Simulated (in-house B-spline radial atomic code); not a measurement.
# Ra⁸⁺: ionisation energy by several methods

One table from this session's results is given with a row withheld; the runs are named, their logs left out.

Program: in-house B-spline radial atomic code version 1. Level of theory: non-relativistic, several functionals, spin-polarised; spherical all-electron atom at the radial basis limit. These are calculated values, not measurements, unless marked.

## Starting point

```
element       : radium (Z = 88)
charge        : +8
electrons     : 80
configuration : [Xe] 4f14 5d10 6s2
nucleus       : point
```

Outer shells as boxes (Hund's rule):

[Xe] 4f14 5d10 6s2
```
[Xe] core
4f [↑↓][↑↓][↑↓][↑↓][↑↓][↑↓][↑↓]
5d [↑↓][↑↓][↑↓][↑↓][↑↓]
6s [↑↓]
```

Where spins are not typed, each open shell is filled with up spins first.

The first run:

Settings, as recorded:

```ini
Z = 88
electrons = 80.0
configuration = [Xe] 4f14 5d10 6s2
hamiltonian = nr
method = lda,
spin_polarised = True
```

Steps of the session up to this table: exchange-only LDA; PBEsol; PBE; r2SCAN0; fractional-occupation HF; M06-L.

One of the session's tables, all rows but one given; the rest of the session is left out.

| method | ΔSCF (eV) |
| --- | --- |
| exchange-only LDA | 114.40 |
| PBEsol | 115.46 |
| PBE | ? |
| M06-L | 114.19 |
| r2SCAN0 | 114.30 |
| fractional-occupation HF | 112.38 |

Q: Estimate the row for PBE from the others.

**Answer.** ΔSCF (eV): 115.51. In the column «ΔSCF (eV)» it is the highest.

Caveats from the session: Meta-GGA runs start from a PBE run whose iterations are not counted. These runs leave out relativity, which matters at this nuclear charge.

Timing: 6 timed runs behind this took 0.14 to 0.34 s of wall time each (median 0.21 s), on one thread (processor not recorded).
